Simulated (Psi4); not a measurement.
# singlet [GaH2O2]−: levels of theory compared

Aim: a comparison of 5 runs (BLYP/def2-SVPD, PBE/def2-SVPD, TPSS/def2-SVPD, r2SCAN/def2-SVPD, revPBE/def2-SVPD) of singlet [GaH2O2]−. 

Program for the calculation: Psi4 1.11.

2 further runs of the same task are left out: 2 set aside as unsound or not needed.

## 1. The molecule

The species is [GaH2O2]− (5 atoms), meant as a singlet with charge -1. As SMILES of the parent species, `[OH][Ga][OH]`. Geometry: relaxed at PBE0-D4/def2-TZVP. This is one conformer, not always the lowest. That shape belongs to the parent species and isn't relaxed for this state.

Bond lengths: O1–Ga2 1.804 Å, Ga2–O3 1.795 Å, O1–H4 0.960 Å, O3–H5 0.963 Å. Angles: O1–Ga2–O3 114.9°, Ga2–O1–H4 114.9°, Ga2–O3–H5 111.1°.

## 2. A single-point energy at BLYP/def2-SVPD (run 1)

Contents of gah2o2.py:

```python
import psi4

psi4.set_memory(2200000000)
psi4.set_num_threads(1)
psi4.set_output_file('psi4.out', False)

mol = psi4.geometry("""
-1 1
O
Ga 1 1.804189
O 2 1.794953 1 114.92572
H 1 0.959988 2 114.93381 3 179.95981
H 3 0.963168 2 111.13841 1 0.04549
symmetry c1
no_reorient
no_com
""")

options = {'puream': True, 'e_convergence': 1e-09, 'd_convergence': 1e-08, 'scf_type': 'pk', 'dft_radial_points': 99, 'dft_spherical_points': 590}
psi4.set_options(options)

result, w = psi4.energy('blyp/def2-SVPD', return_wfn=True)
psi4.oeprop(w, 'MAYER_INDICES', 'DIPOLE', 'LOWDIN_CHARGES')
print(f'total energy {result:.8f} hartree = {result * 27.211386:.5f} eV')
```

The run is started by

```bash
python gah2o2.py
```

psi4.out:

```text
[...]
  Running in c1 symmetry.
[...]
  Nuclear repulsion =  182.431293600732971
[...]
  Multiplicity = 1
[...]
  Nalpha       = 25
  Nbeta        = 25
[...]
    Number of basis functions: 100
[...]
   @RKS iter   1: -2074.05689369523543   -1.25781e+00   2.77906e-02 ADIIS/DIIS
[...]
   @RKS iter  14: -2076.29301075335979   -4.09273e-12   3.93837e-09 DIIS
[...]
    Orbital Energies [Eh]
    ---------------------
    Doubly Occupied:
       1A   -370.784966     2A    -45.100120     3A    -39.967245
       4A    -39.965478     5A    -39.964517     6A    -18.581534
       7A    -18.579754     8A     -5.023661     9A     -3.358326
      10A     -3.353540    11A     -3.352786    12A     -0.677269
      13A     -0.671281    14A     -0.494103    15A     -0.494098
      16A     -0.493591    17A     -0.491733    18A     -0.487814
      19A     -0.244310    20A     -0.215357    21A     -0.119053
      22A     -0.088981    23A     -0.080692    24A     -0.060117
      25A      0.037446
[...]
  @RKS Final Energy: -2076.29301075335979
   => Energetics <=
    Nuclear Repulsion Energy =            182.4312936007329711
    One-Electron Energy =               -3266.3809330245767342
    Two-Electron Energy =                1100.8516987039201922
    DFT Exchange-Correlation Energy =     -93.1950700334363518
    Empirical Dispersion Energy =           0.0000000000000000
    VV10 Nonlocal Energy =                  0.0000000000000000
    Total Energy =                      -2076.2930107533597948
[...]
 Multipole Moments:
 ------------------------------------------------------------------------------------
     Multipole            Electronic (a.u.)      Nuclear  (a.u.)        Total (a.u.)
 ------------------------------------------------------------------------------------
 L = 1.  Multiply by 2.5417464519 to convert [e a0] to [Debye]
 Dipole X            :          0.0000996            0.0001009            0.0002005
 Dipole Y            :          2.4878294           -2.6126430           -0.1248137
 Dipole Z            :          2.2842560           -2.8484463           -0.5641904
 Magnitude           :                                                    0.5778315
[...]
```

Standard output:

```text
total energy -2076.29301075 hartree = -56498.81056 eV
```

Wall time 9.6 s (1 thread of Intel Xeon 6975P-C (Granite Rapids), shared host); peak memory 1.1 GiB.

## 3. Energy and forces at PBE/def2-SVPD (run 2)

Contents of gah2o2.xyz:

```xyz
5
GaH2O2
O     -0.370600     0.021600    -1.274400
Ga    -0.311700    -0.753800     0.353600
O      0.618200     0.154900     1.591100
H     -0.867400    -0.464600    -1.936500
H      0.981500     0.968200     1.224700
```

Contents of run_ase.py:

```python
import numpy as np
from ase.calculators.psi4 import Psi4
from ase.io import read

atoms = read('gah2o2.xyz')
calc = Psi4(atoms=atoms, method='pbe', basis='def2-SVPD', memory='2200MB', num_threads=1, charge=-1, multiplicity=1, label='calc')
calc.psi4.set_options({'puream': True, 'e_convergence': 1e-09, 'd_convergence': 1e-08, 'scf_type': 'pk', 'dft_radial_points': 99, 'dft_spherical_points': 590})
atoms.calc = calc

forces = atoms.get_forces()
print(f'energy: {atoms.get_potential_energy():.6f} eV')
print('forces / eV A^-1')
print(np.round(forces, 5))
```

The run is started by

```bash
python run_ase.py
```

calc.dat:

```text
[...]
  Running in c1 symmetry.
[...]
  Nuclear repulsion =  182.431292115847441
[...]
  Multiplicity = 1
[...]
  Nalpha       = 25
  Nbeta        = 25
[...]
    Number of basis functions: 100
[...]
   @RKS iter   1: -2073.59813258347276   -1.28494e+00   2.75510e-02 DIIS/ADIIS
[...]
   @RKS iter  14: -2075.79507898340626   -1.36424e-12   4.54799e-09 DIIS
[...]
  @RKS Final Energy: -2075.79507898340626
   => Energetics <=
    Nuclear Repulsion Energy =            182.4312921158474410
    One-Electron Energy =               -3266.5469964733019879
    Two-Electron Energy =                1101.0149792072302262
    DFT Exchange-Correlation Energy =     -92.6943538331819354
    Empirical Dispersion Energy =           0.0000000000000000
    VV10 Nonlocal Energy =                  0.0000000000000000
    Total Energy =                      -2075.7950789834062562
[...]
 Multipole Moments:
 ------------------------------------------------------------------------------------
     Multipole            Electronic (a.u.)      Nuclear  (a.u.)        Total (a.u.)
 ------------------------------------------------------------------------------------
 L = 1.  Multiply by 2.5417464519 to convert [e a0] to [Debye]
 Dipole X            :         -1.2694095            1.3598250            0.0904155
 Dipole Y            :         -2.7901140            3.2045837            0.4144697
 Dipole Z            :          1.1940207           -1.6796047           -0.4855840
 Magnitude           :                                                    0.6447882
[...]
  -Total Gradient:
     Atom            X                  Y                   Z
    ------   -----------------  -----------------  -----------------
       1       -0.012550198653    -0.037129616952     0.029528405111
       2        0.032877266160     0.062188604864    -0.012128350003
       3       -0.018241720578    -0.017364819010    -0.025136410807
       4        0.006111764208     0.007979307800     0.004411072735
       5       -0.008223562313    -0.015690221595     0.003273368619
[...]
```

The script printed:

```text
energy: -56485.261202 eV
forces / eV A^-1
[[ 0.64536  1.90928 -1.51841]
 [-1.69062 -3.19787  0.62366]
 [ 0.93803  0.89293  1.29257]
 [-0.31428 -0.41031 -0.22683]
 [ 0.42287  0.80682 -0.16832]]
```

Wall time 14 s (1 thread of Intel Xeon 6975P-C (Granite Rapids), shared host); peak memory 1.1 GiB.

Run 3 isn't shown in full; the table further down has it.

## 4. The energy at r2SCAN/def2-SVPD (run 4)

Contents of job.json:

```json
{
 "schema_name": "qcschema_input",
 "schema_version": 1,
 "molecule": {
  "schema_name": "qcschema_molecule",
  "schema_version": 2,
  "symbols": ["O", "Ga", "O", "H", "H"],
  "geometry": [-0.7003325, 0.04081808, -2.40826697, -0.58902763, -1.42447555, 0.66820716, 1.16822869, 0.29271858, 3.00674324, -1.63914844, -0.87796676, -3.65945464, 1.85476619, 1.82963283, 2.31434758],
  "molecular_charge": -1,
  "molecular_multiplicity": 1,
  "fix_symmetry": "c1",
  "fix_com": true,
  "fix_orientation": true
 },
 "driver": "energy",
 "model": {
  "method": "r2scan",
  "basis": "def2-SVPD"
 },
 "keywords": {
  "puream": true,
  "e_convergence": 1e-09,
  "d_convergence": 1e-08,
  "scf_type": "pk",
  "dft_radial_points": 99,
  "dft_spherical_points": 590
 }
}
```

The run is started by

```bash
psi4 --qcschema job.json -n 1 --memory 2200MB
```

stdout:

```text
[...]
  Running in c1 symmetry.
[...]
  Nuclear repulsion =  182.431292315846804
[...]
  Multiplicity = 1
[...]
  Nalpha       = 25
  Nbeta        = 25
[...]
    Number of basis functions: 100
[...]
   @RKS iter   1: -2074.08003070991208   -1.50974e+00   2.69506e-02 DIIS/ADIIS
[...]
   @RKS iter  14: -2076.15554989514249   -9.54969e-12   7.40830e-09 DIIS
[...]
    Orbital Energies [Eh]
    ---------------------
    Doubly Occupied:
       1A   -371.707641     2A    -45.478241     3A    -40.212682
       4A    -40.210930     5A    -40.210026     6A    -18.758005
       7A    -18.755140     8A     -5.200239     9A     -3.470009
      10A     -3.464516    11A     -3.463887    12A     -0.730460
      13A     -0.723929    14A     -0.512342    15A     -0.512075
      16A     -0.511208    17A     -0.509912    18A     -0.506357
      19A     -0.262334    20A     -0.235137    21A     -0.136001
      22A     -0.105957    23A     -0.097388    24A     -0.076628
      25A      0.033083
[...]
  @RKS Final Energy: -2076.15554989514249
   => Energetics <=
    Nuclear Repulsion Energy =            182.4312923158468038
    One-Electron Energy =               -3267.4242826154745671
    Two-Electron Energy =                1101.9553164796843703
    DFT Exchange-Correlation Energy =     -93.1178760751990779
    Empirical Dispersion Energy =           0.0000000000000000
    VV10 Nonlocal Energy =                  0.0000000000000000
    Total Energy =                      -2076.1555498951424852
[...]
 Multipole Moments:
 ------------------------------------------------------------------------------------
     Multipole            Electronic (a.u.)      Nuclear  (a.u.)        Total (a.u.)
 ------------------------------------------------------------------------------------
 L = 1.  Multiply by 2.5417464519 to convert [e a0] to [Debye]
 Dipole X            :         14.7727409          -14.3010693            0.4716717
 Dipole Y            :         41.9751865          -40.5387827            1.4364038
 Dipole Z            :        -25.2162223           24.1571251           -1.0590972
 Magnitude           :                                                    1.8459190
[...]
```

The result, in JSON:

```text
{
 "driver": "energy",
 "model": {
  "method": "r2scan",
  "basis": "def2-SVPD"
 },
 "success": true,
 "return_result": -2076.1555498951425,
 "properties": {
  "calcinfo_nbasis": 100,
  "calcinfo_nmo": 100,
  "calcinfo_nalpha": 25,
  "calcinfo_nbeta": 25,
  "calcinfo_natom": 5,
  "nuclear_repulsion_energy": 182.4312923158468,
  "return_energy": -2076.1555498951425,
  "scf_one_electron_energy": -3267.4242826154746,
  "scf_two_electron_energy": 1101.9553164796844,
  "scf_xc_energy": -93.11787607519908,
  "scf_dipole_moment": [0.4716716678918136, 1.4364038206633154, -1.0590972261723621],
  "scf_total_energy": -2076.1555498951425,
  "scf_iterations": 14
 }
}
```

It took 22 s on 1 thread of Intel Xeon 6975P-C (Granite Rapids), shared host; peak memory 1 GiB.

## 5. A single-point energy at revPBE/def2-SVPD (run 5)

Contents of calc.py:

```python
import psi4

psi4.set_memory(2200000000)
psi4.set_num_threads(1)
psi4.core.set_output_file('output.dat', False)

m = psi4.geometry("""
-1 1
O     -0.370600     0.021600    -1.274400
Ga    -0.311700    -0.753800     0.353600
O      0.618200     0.154900     1.591100
H     -0.867400    -0.464600    -1.936500
H      0.981500     0.968200     1.224700
symmetry c1
no_reorient
no_com
""")

psi4.set_options({
    'basis': 'def2-SVPD',
    'puream': True,
    'e_convergence': 1e-09,
    'd_convergence': 1e-08,
    'scf_type': 'pk',
    'dft_radial_points': 99,
    'dft_spherical_points': 590,
})

E, wfn = psi4.energy("revpbe", return_wfn=True)
psi4.oeprop(wfn, "DIPOLE", "QUADRUPOLE", "WIBERG_LOWDIN_INDICES", title="REVPBE")
print(f'revpbe energy: {E:.10f} Eh')
```

The run is started by

```bash
python calc.py
```

output.dat:

```text
[...]
  Running in c1 symmetry.
[...]
  Nuclear repulsion =  182.431292115847441
[...]
  Multiplicity = 1
[...]
  Nalpha       = 25
  Nbeta        = 25
[...]
    Number of basis functions: 100
[...]
   @RKS iter   1: -2073.86273816752055   -1.29474e+00   2.74817e-02 DIIS/ADIIS
[...]
   @RKS iter  14: -2076.05212732423888   -8.64020e-12   4.26264e-09 DIIS
[...]
    Orbital Energies [Eh]
    ---------------------
    Doubly Occupied:
       1A   -370.685068     2A    -45.080056     3A    -39.928884
       4A    -39.927067     5A    -39.926158     6A    -18.568189
       7A    -18.565958     8A     -5.033392     9A     -3.362406
      10A     -3.357235    11A     -3.356417    12A     -0.685097
      13A     -0.678896    14A     -0.492473    15A     -0.492344
      16A     -0.491680    17A     -0.490109    18A     -0.486296
      19A     -0.247169    20A     -0.218865    21A     -0.121421
      22A     -0.091372    23A     -0.082646    24A     -0.062120
      25A      0.037760
[...]
  @RKS Final Energy: -2076.05212732423888
   => Energetics <=
    Nuclear Repulsion Energy =            182.4312921158474410
    One-Electron Energy =               -3266.6215893141038578
    Two-Electron Energy =                1101.1014880931243169
    DFT Exchange-Correlation Energy =     -92.9633182191067959
    Empirical Dispersion Energy =           0.0000000000000000
    VV10 Nonlocal Energy =                  0.0000000000000000
    Total Energy =                      -2076.0521273242388816
[...]
 Multipole Moments:
 ------------------------------------------------------------------------------------
     Multipole            Electronic (a.u.)      Nuclear  (a.u.)        Total (a.u.)
 ------------------------------------------------------------------------------------
 L = 1.  Multiply by 2.5417464519 to convert [e a0] to [Debye]
 Dipole X            :         14.7252503          -14.3010694            0.4241810
 Dipole Y            :         41.8741618          -40.5387828            1.3353790
 Dipole Z            :        -25.1778449           24.1571250           -1.0207200
 Magnitude           :                                                    1.7335040
 L = 2.  Multiply by 1.3450342976 to convert [e a0^2] to [Debye ang]
 Quadrupole XX       :        -59.1817810           31.7243165          -27.4574645
 Quadrupole XY       :        -34.6691909           33.3503864           -1.3188045
[...]
```

On the terminal:

```text
revpbe energy: -2076.0521273242 Eh
```

Wall time 10 s (1 thread of Intel Xeon 6975P-C (Granite Rapids), shared host); peak memory 1.1 GiB.

## 6. Overview of the runs

| run | level | task | energy (Eh) | HOMO energy (eV) | LUMO energy (eV) | HOMO–LUMO gap (eV) | wall time |
| --- | --- | --- | --- | --- | --- | --- | --- |
| 1 | BLYP/def2-SVPD | energy | -2076.293011 | 1.02 | 3.80 | 2.79 | 9.6 s |
| 2 | PBE/def2-SVPD | gradient | -2075.795079 | 0.96 | 3.78 | 2.82 | 14 s |
| 3 | TPSS/def2-SVPD | gradient | -2076.244997 | 0.99 | 3.95 | 2.96 | 29 s |
| 4 | r2SCAN/def2-SVPD | energy | -2076.155550 | 0.90 | 4.19 | 3.29 | 22 s |
| 5 | revPBE/def2-SVPD | energy | -2076.052127 | 1.03 | 3.84 | 2.81 | 10 s |

## 7. Outcome

| quantity | value |
| --- | --- |
| run 5: total energy | -2076.05213 Eh |
| run 5: HOMO energy | 1.03 eV |
| run 5: LUMO energy | 3.84 eV |
| run 5: HOMO–LUMO gap (to an unbound level, set by the basis) | 2.81 eV |

**Reading.** The HOMO–LUMO gap runs from 2.79 eV (BLYP/def2-SVPD) to 3.29 eV (r2SCAN/def2-SVPD). The empty levels of an anion lie above zero and hang on the basis. Totals of different functionals can't be ranked against each other. In runs 1, 2, 3, 4, 5 the HOMO lies above zero, so the outermost electron may be held by the basis alone. All runs together took 86 s, the longest 29 s.
